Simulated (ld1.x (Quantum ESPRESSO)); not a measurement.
# Pseudopotential generation for erbium: PAW, PBEsol

Aim: build the potential from the settings below, then test how well it stands in for the atom: other configurations, scattering, ghost states and the plane-wave cutoff that it needs.

Method: ld1.x (Quantum ESPRESSO) 7.5, PBEsol, scalar-relativistic.

### Step 1. Settings

The settings as typed:

```
element                 : erbium (Er, Z = 68)
type                    : PAW
frozen core             : [Kr] 4d10
valence charge          : 22
reference configuration : 4f12 5s2 5p6 5d0 6s1.5 6p0 (charge +0.5)
partial waves           : 5s (bound): rcut 1.65, rcutus 2.00 bohr; 6s (bound): rcut 1.65, rcutus 2.00 bohr; 5p (bound): rcut 2.20, rcutus 2.60 bohr; 6p (bound, empty): rcut 2.20, rcutus 2.60 bohr; 5d (bound, empty): rcut 3.25, rcutus 3.50 bohr; 5d channel at 0.95 Ry: rcut 3.25, rcutus 3.50 bohr; 4f (bound): rcut 1.15, rcutus 1.30 bohr; 4f channel at 0.95 Ry: rcut 1.15, rcutus 1.30 bohr
local potential         : all-electron potential smoothed inside 2.95 bohr (lloc = -1)
core correction         : not asked for
augmentation charge     : BESSEL, radius 0.80 bohr
```

The nodes and maxima of the atom's own shells, from an earlier all-electron run, set the scale for the radii.

All-electron outer shells of the reference configuration (PBEsol, scalar-relativistic, ld1.x):

| shell | level (eV) | outermost node (bohr) | outermost maximum (bohr) |
| --- | --- | --- | --- |
| 4p | -317.36 | 0.27 | 0.49 |
| 4d | -168.36 | 0.25 | 0.51 |
| 5s | -55.08 | 0.60 | 1.11 |
| 5p | -29.59 | 0.65 | 1.28 |
| 6s | -6.37 | 1.51 | 3.26 |
| 4f | -6.32 | – | 0.51 |
| 5d | -3.66 | 0.73 | 2.02 |
| 6p | -3.19 | 1.85 | 4.34 |

### Step 2. Generating the potential

Er.in

```
 &input
   title='Er', zed=68., rel=1, dft='PBESOL', iswitch=3,
   config='[Xe] 4f12 5d0 6s1.5 6p0',
   nld=4, rlderiv=3.80, eminld=-6.0, emaxld=5.0, deld=0.02
 /
 &inputp
   pseudotype=3, lpaw=.true., tm=.true., lloc=-1, rcloc=2.95,
   nlcc=.false.,
   which_augfun='BESSEL', rmatch_augfun=0.80,
   file_pseudopw='Er.UPF', file_wfcaegen='ae.wfc', file_wfcncgen='nc.wfc', file_beta='beta', file_chi='chi', file_wfcusgen='us.wfc'
 /
8
5S  1  0   2.00   0.00  1.65  2.00  0.0
6S  2  0   1.50   0.00  1.65  2.00  0.0
5P  2  1   6.00   0.00  2.20  2.60  0.0
6P  3  1   0.00   0.00  2.20  2.60  0.0
5D  3  2   0.00   0.00  3.25  3.50  0.0
5D  3  2   0.00   0.95  3.25  3.50  0.0
4F  4  3  12.00   0.00  1.15  1.30  0.0
4F  4  3   0.00   0.95  1.15  1.30  0.0
 &test
   configts(1)='4f12 5s2 5p6 5d0 6s1.5 6p0'
 /
```

Run with:

```console
$ ld1.x < Er.in > Er.out
```

The output, Er.out (without the banner and most projector matrices):

```text
     Program LD1 v.7.5
     --------------------------- All-electron run ----------------------------

     Er
     scalar relativistic calculation

     atomic number is 68.00
     dft =PBESOL   lsd =0 sic =0 latt =0  beta=0.20 tr2=1.0E-14
     Exchange-correlation= PBESOL
                           (   1   4  10   8   0   0   0)
     mesh =1267 r(mesh) = 100.03222 a.u. xmin = -7.00 dx = 0.01250
     1 Ry =  13.60569312 eV, c = 137.03599908

     n l     nl                  e(Ry)          e(Ha)          e(eV)
     1 0     1S 1( 2.00)     -4215.6985     -2107.8492    -57357.5000
     2 0     2S 1( 2.00)      -708.4322      -354.2161     -9638.7108
     2 1     2P 1( 6.00)      -626.6439      -313.3219     -8525.9244
     3 0     3S 1( 2.00)      -158.8929       -79.4464     -2161.8476
     3 1     3P 1( 6.00)      -134.0189       -67.0094     -1823.4197
     4 0     4S 1( 2.00)       -31.5058       -15.7529      -428.6587
     4 1     4P 1( 6.00)       -23.3256       -11.6628      -317.3609
     3 2     3D 1(10.00)      -102.8840       -51.4420     -1399.8075
     5 0     5S 1( 2.00)        -4.0484        -2.0242       -55.0814
     5 1     5P 1( 6.00)        -2.1747        -1.0874       -29.5888
     4 2     4D 1(10.00)       -12.3741        -6.1871      -168.3585
     4 3     4F 1(12.00)        -0.4648        -0.2324        -6.3235
     5 2     5D 1( 0.00)        -0.2688        -0.1344        -3.6579
     6 0     6S 1( 1.50)        -0.4685        -0.2342        -6.3742
     6 1     6P 1( 0.00)        -0.2346        -0.1173        -3.1916

     final scf error:  6.9E-15 reached in  32 iterations

     Etot =  -26164.176803 Ry,  -13082.088401 Ha, -355981.760393 eV

     Ekin =   28368.054117 Ry,   14184.027058 Ha,  385967.038807 eV
     Encl =  -64209.775353 Ry,  -32104.887676 Ha, -873618.498948 eV
     Eh   =   10224.263264 Ry,    5112.131632 Ha,  139108.188384 eV
     Exc  =    -546.718831 Ry,    -273.359415 Ha,   -7438.488635 eV

     normalization and overlap integrals

     s(1S/1S) =  1.000000  <r> =   0.0204  <r2> =    0.0006  r(max) =   0.0128
     s(2S/2S) =  1.000000  <r> =   0.0865  <r2> =    0.0088  r(max) =   0.0728
     s(2P/2P) =  1.000000  <r> =   0.0767  <r2> =    0.0072  r(max) =   0.0596
     s(3S/3S) =  1.000000  <r> =   0.2254  <r2> =    0.0581  r(max) =   0.2081
     s(3P/3P) =  1.000000  <r> =   0.2246  <r2> =    0.0585  r(max) =   0.2030
     s(4S/4S) =  1.000000  <r> =   0.5082  <r2> =    0.2917  r(max) =   0.4750
     s(4P/4P) =  1.000000  <r> =   0.5392  <r2> =    0.3309  r(max) =   0.4931
     s(3D/3D) =  1.000000  <r> =   0.2038  <r2> =    0.0488  r(max) =   0.1662
     s(5S/5S) =  1.000000  <r> =   1.2529  <r2> =    1.7698  r(max) =   1.1113
     s(5P/5P) =  1.000000  <r> =   1.4954  <r2> =    2.5532  r(max) =   1.2751
     s(4D/4D) =  1.000000  <r> =   0.5839  <r2> =    0.3961  r(max) =   0.5120
     s(4F/4F) =  1.000000  <r> =   0.8298  <r2> =    0.9619  r(max) =   0.5120
     s(5D/5D) =  1.000000  <r> =   3.0732  <r2> =   11.7883  r(max) =   2.0248
     s(6S/6S) =  1.000000  <r> =   3.7910  <r2> =   16.2701  r(max) =   3.2560
     s(6P/6P) =  1.000000  <r> =   5.1347  <r2> =   29.9951  r(max) =   4.3405

     ------------------------ End of All-electron run ------------------------

     --------------------- Generating PAW atomic setup --------------------

      Generating local potential from pseudized AE potential:
      Matching radius rcloc =   2.9500

      Local pseudo, rcloc= 2.946 Estimated cut-off energy=     2.72 Ry

      Computing core charge for PAW:

       r > 0.67 : true rho core
       r < 0.67 : rho core = a sin(br)/r    a=  71.10  b=   3.80

      Integrated core pseudo-charge :  17.92
      Wfc-us  5S rcutus= 2.025  Estimated cut-off energy=    13.43 Ry
      Wfc-us  6S rcutus= 2.025  Estimated cut-off energy=    27.07 Ry
      Wfc-us  5P rcutus= 2.600  Estimated cut-off energy=    12.79 Ry
      Wfc-us  6P rcutus= 2.600  Estimated cut-off energy=    23.99 Ry
      Wfc-us  5D rcutus= 3.510  Estimated cut-off energy=     9.30 Ry
      Wfc-us  5D rcutus= 3.510  Estimated cut-off energy=     8.18 Ry
      Wfc-us  4F rcutus= 1.291  Estimated cut-off energy=    95.31 Ry
      Wfc-us  4F rcutus= 1.291  Estimated cut-off energy=   141.24 Ry

     Required augmentation: BESSEL   radius:    0.800000
     Suggested rho cutoff for augmentation: 239.81 Ry

     Estimated PAW energy = -877.525309 Ryd

     The PAW screened D coefficients
    -0.89959     0.16932     0.00000     0.00000     0.00000     0.00000
     0.00000     0.00000
     0.16932    -0.05608     0.00000     0.00000     0.00000     0.00000
     0.00000     0.00000
     0.00000     0.00000    -1.71659    -0.20622     0.00000     0.00000
     0.00000     0.00000
     0.00000     0.00000    -0.20622    -0.45055     0.00000     0.00000
     0.00000     0.00000
     0.00000     0.00000     0.00000     0.00000    -0.22239    -0.05777
     0.00000     0.00000
     0.00000     0.00000     0.00000     0.00000    -0.05777     0.15304
     0.00000     0.00000
     0.00000     0.00000     0.00000     0.00000     0.00000     0.00000
    -5.31468    -2.75569
     0.00000     0.00000     0.00000     0.00000     0.00000     0.00000
    -2.75569    -2.08128

     The PAW descreened D coefficients (US)
    -7.28556    -3.94806     0.00000     0.00000     0.00000     0.00000
     0.00000     0.00000
    -3.94806    -2.14125     0.00000     0.00000     0.00000     0.00000
     0.00000     0.00000
     0.00000     0.00000     6.54830    -4.35040     0.00000     0.00000
     0.00000     0.00000
     0.00000     0.00000    -4.35040    -4.98725     0.00000     0.00000
     0.00000     0.00000
     0.00000     0.00000     0.00000     0.00000     6.54890     6.61883
     0.00000     0.00000
     0.00000     0.00000     0.00000     0.00000     6.61883     4.95550
     0.00000     0.00000
     0.00000     0.00000     0.00000     0.00000     0.00000     0.00000
     3.81261     2.19579
     0.00000     0.00000     0.00000     0.00000     0.00000     0.00000
     2.19579     0.65740

     ------------------- End of pseudopotential generation -------------------

     [... the all-electron block is printed once more ...]


     Computing logarithmic derivative in   3.80670
     Computing logarithmic derivative in   3.80670
     Computing the partial wave expansion
     R is outside the sphere for l=    0 j= 0.00
     R is outside the sphere for l=    0 j= 0.00
     R is outside the sphere for l=    1 j= 0.00
     R is outside the sphere for l=    1 j= 0.00
     R is outside the sphere for l=    2 j= 0.00
     R is outside the sphere for l=    2 j= 0.00
     R is outside the sphere for l=    3 j= 0.00
     R is outside the sphere for l=    3 j= 0.00

     ---------------------- Testing the pseudopotential ----------------------

     Er
     scalar relativistic calculation

     atomic number is 68.00   valence charge is 22.00
     dft = SLA  PW   PSX  PSC   lsd =0 sic =0 latt =0  beta=0.20 tr2=1.0E-14
     mesh =1267 r(mesh) = 100.03222 xmin = -7.00 dx = 0.01250

     n l     nl             e AE (Ry)        e PS (Ry)    De AE-PS (Ry)
     4 3     4F   1(12.00)       -0.46477       -0.46466       -0.00011
     1 0     5S   1( 2.00)       -4.04841       -4.04847        0.00006
     2 1     5P   1( 6.00)       -2.17473       -2.17465       -0.00008
     3 2     5D   1( 0.00)       -0.26885       -0.26881       -0.00004
     2 0     6S   1( 1.50)       -0.46849       -0.46854        0.00004
     3 1     6P   1( 0.00)       -0.23458       -0.23465        0.00007

     eps = 6.1E-15  iter = 20

     Etot =  -26164.176803 Ry,  -13082.088401 Ha, -355981.760393 eV
     Etotps =  -877.525301 Ry,    -438.762651 Ha,  -11939.339956 eV

     Ekin =     716.808952 Ry,     358.404476 Ha,    9752.682627 eV
     Encl =   -1415.987435 Ry,    -707.993718 Ha,  -19265.490511 eV
     Ehrt =     368.372155 Ry,     184.186078 Ha,    5011.958496 eV
     Ecxc =    -546.718973 Ry,    -273.359486 Ha,   -7438.490570 eV

     ---------------------- End of pseudopotential test ----------------------
```

Run time: 1.8 s. Hardware: 1 thread of Neoverse-V2, shared host. This counts the later configuration tests of the new file too.

All-electron and pseudo partial waves u(r) = r·R(r), from the program's wave files:

```tsv
r (bohr)	6p AE	6p PS
0.175	0.0766	0.0371
0.350	-0.0948	0.1377
0.525	-0.0811	0.2737
0.700	0.0486	0.4076
0.875	0.1547	0.5034
1.050	0.2027	0.5371
1.225	0.2004	0.5022
1.400	0.1638	0.4094
1.575	0.1071	0.2816
1.750	0.0406	0.1449
1.925	-0.0289	0.0206
2.100	-0.0969	-0.0804
2.275	-0.1611	-0.1582
2.450	-0.2200	-0.2199
2.625	-0.2730	-0.2730
2.800	-0.3199	-0.3199
2.975	-0.3607	-0.3607
3.150	-0.3956	-0.3956
3.325	-0.4247	-0.4247
3.500	-0.4484	-0.4484
3.675	-0.4669	-0.4669
3.850	-0.4806	-0.4806
4.025	-0.4897	-0.4897
4.200	-0.4946	-0.4946
4.375	-0.4958	-0.4958
4.550	-0.4937	-0.4937
```

### Step 3. Testing the new file in other configurations

Er.test.in

```
 &input
   title='Er', zed=68., rel=1, dft='PBESOL', iswitch=2,
   config='[Xe] 4f12 5d0 6s1.5 6p0'
 /
 &test
   file_pseudo='Er.UPF', nconf=8,
   configts(1)='4f12 5s2 5p6 5d0 6s1.5 6p0',
   configts(2)='4f12 5s2 5p6 5d0 6s2 6p0',
   configts(3)='4f12 5s2 5p6 5d0 6s1 6p0',
   configts(4)='4f12 5s2 5p6 5d0 6s0 6p0',
   configts(5)='4f11 5s2 5p6 5d1 6s2 6p0',
   configts(6)='4f12 5s2 5p6 5d1 6s1 6p0',
   configts(7)='4f12 5s2 5p6 5d0 6s0 6p1',
   configts(8)='4f12 5s2 5p5 5d0 6s2 6p0'
 /
```

Run with:

```console
$ ld1.x < Er.test.in > Er.test.out
```

Er.test.out, the pseudopotential blocks:

```text
     ---------------------- Testing the pseudopotential ----------------------

     Er
     scalar relativistic calculation

     atomic number is 68.00   valence charge is 22.00
     dft =SLA  PW   PSX  PSC   lsd =0 sic =0 latt =0  beta=0.20 tr2=1.0E-14
     mesh =1267 r(mesh) = 100.03222 xmin = -7.00 dx = 0.01250

     n l     nl             e AE (Ry)        e PS (Ry)    De AE-PS (Ry)
     4 3     4F   1(12.00)       -0.46477       -0.46466       -0.00011
     1 0     5S   1( 2.00)       -4.04841       -4.04847        0.00006
     2 1     5P   1( 6.00)       -2.17473       -2.17465       -0.00008
     3 2     5D   1( 0.00)       -0.26885       -0.26881       -0.00004
     2 0     6S   1( 1.50)       -0.46849       -0.46854        0.00004
     3 1     6P   1( 0.00)       -0.23458       -0.23465        0.00007

     eps = 2.3E-15  iter = 18

     Etot =  -26164.176803 Ry,  -13082.088401 Ha, -355981.760393 eV
     Etotps =  -877.525303 Ry,    -438.762651 Ha,  -11939.339979 eV

     Ekin =     716.808952 Ry,     358.404476 Ha,    9752.682623 eV
     Encl =   -1415.987438 Ry,    -707.993719 Ha,  -19265.490547 eV
     Ehrt =     368.372156 Ry,     184.186078 Ha,    5011.958516 eV
     Ecxc =    -546.718973 Ry,    -273.359486 Ha,   -7438.490571 eV

     ---------------------- End of pseudopotential test ----------------------
```

7 tests gave no usable energy difference (4f12 5s2 5p6 5d0 6s2 6p0; 4f12 5s2 5p6 5d0 6s1 6p0; 4f12 5s2 5p6 5d0 6s0 6p0; 4f11 5s2 5p6 5d1 6s2 6p0; others); the test run stopped with "negative rho".

### Step 4. Does it scatter like the atom?

Taken from the files of the generation run. The phase is arctan(r·u′/u) with u = r·R, unwrapped, with energies in Ry. A pole is an energy at which the radial function vanishes at the test radius. The pseudo phase is shifted by a multiple of π to meet the all-electron one at the reference energy. Levels narrower than the energy grid can be missing from the poles. The last column is the largest difference on the grid between −1 and +1 Ry.

```tsv
channel	radius (bohr)	reference (Ry)	poles AE	poles PS	window around the reference with phases within 0.05 rad (Ry)	largest difference near zero (rad)
s	3.81	-0.47	-4.05, 0.36, 4.49	-4.05, 0.36, 4.42	the whole range	0.000
p	3.81	-0.23	-2.16, 1.19	-2.16, 1.17, 4.64	below 2.3	0.003
d	3.81	-0.27	0.01, 2.79	0.01, 2.10, 4.44	below 1.8	0.001
f	3.81	-0.46	-0.46, 1.91	-0.46, 1.92	below 3.1	0.000
```

Phases (rad) along the scan:

```tsv
E (Ry)	p AE	p PS	s AE	s PS
-6.00	1.458	1.458	1.456	1.456
-5.48	1.452	1.452	1.450	1.450
-4.96	1.445	1.445	1.443	1.443
-4.44	1.437	1.437	1.434	1.434
-3.92	1.427	1.427	-1.715	-1.715
-3.40	1.414	1.414	-1.731	-1.731
-2.88	1.395	1.395	-1.750	-1.750
-2.36	1.351	1.351	-1.778	-1.778
-1.84	-1.778	-1.779	-1.823	-1.823
-1.32	-1.843	-1.843	-1.920	-1.920
-0.80	-1.968	-1.968	-2.311	-2.311
-0.28	-2.484	-2.485	-4.286	-4.286
0.24	-4.231	-4.233	-4.675	-4.675
0.76	-4.606	-4.609	-4.802	-4.803
1.28	-4.728	-4.734	-4.925	-4.926
1.80	-4.814	-4.828	-5.225	-5.231
2.32	-4.928	-4.988	-6.930	-6.957
2.84	-5.277	-6.070	-7.599	-7.606
3.36	-7.138	-7.580	-7.740	-7.744
3.88	-7.633	-7.758	-7.805	-7.809
4.40	-7.750	-7.830	-7.848	-7.852
4.92	-7.807	-7.880	-7.883	-7.890
```

### Step 5. Plane-wave convergence, by spherical Bessel functions

This step uses the generator's waves and projectors in a separate script. Basis: spherical Bessel functions vanishing at 20 bohr, q² up to the cutoff; potential fixed at the reference.

All-electron valence levels (Ry): 5s -4.0484, 6s -0.4685, 5p -2.1747, 6p -0.2346, 5d -0.2688, 4f -0.4648. The lowest levels of each channel (Ry) by cutoff; the last column sums, over occupied levels, occupation times the distance from the level at 400 Ry. A positive value at high cutoff is not a bound level.

```tsv
cutoff (Ry)	s #1	s #2	p #1	p #2	d #1	f #1	Σ f·Δε (mRy)
8	-4.0136	-0.4383	-2.1617	-0.2048	-0.2686	0.0191	6000.1
21	-4.0481	-0.4679	-2.1747	-0.2342	-0.2689	0.0190	5807.3
45	-4.0484	-0.4685	-2.1747	-0.2346	-0.2689	-0.2011	3164.2
70	-4.0484	-0.4685	-2.1747	-0.2346	-0.2689	-0.4522	151.7
120	-4.0484	-0.4685	-2.1747	-0.2346	-0.2689	-0.4644	5.3
180	-4.0484	-0.4685	-2.1747	-0.2346	-0.2689	-0.4647	1.0
230	-4.0484	-0.4685	-2.1747	-0.2346	-0.2689	-0.4648	0.4
400	-4.0484	-0.4685	-2.1747	-0.2346	-0.2689	-0.4648	0.0
```

The sum stays within 10 mRy from 120 Ry and within 1 mRy from 180 Ry. The sum leaves out empty levels, which can need more. Ghost test: no level below the all-electron spectrum of its channel (s, p, d, f tested).

### Step 6. Outcome

```
                                                quantity                        value
               cutoffs for 10 and 1 mRy, occupied levels            120 Ry and 180 Ry
                                            bound ghosts                   none found
                                     configuration tests  no usable energy difference
largest phase difference near zero energy, channels read                    0.003 rad
         lowest eigenvalue of the overlap (Bessel basis)                    0.094 (p)
```

The test run broke off, so later configurations gave nothing; no test gave an energy difference. It counts as hard, with 120 Ry needed at the looser tolerance. The slowest occupied level is 4f: taken alone it needs 110 Ry to come within 1 mRy, against 21 Ry for 6s. The Bessel-basis test finds no level below the valence levels. Near zero energy the phases of the channels with partial waves agree within 0.003 rad. All of this concerns the isolated atom, not yet a solid.
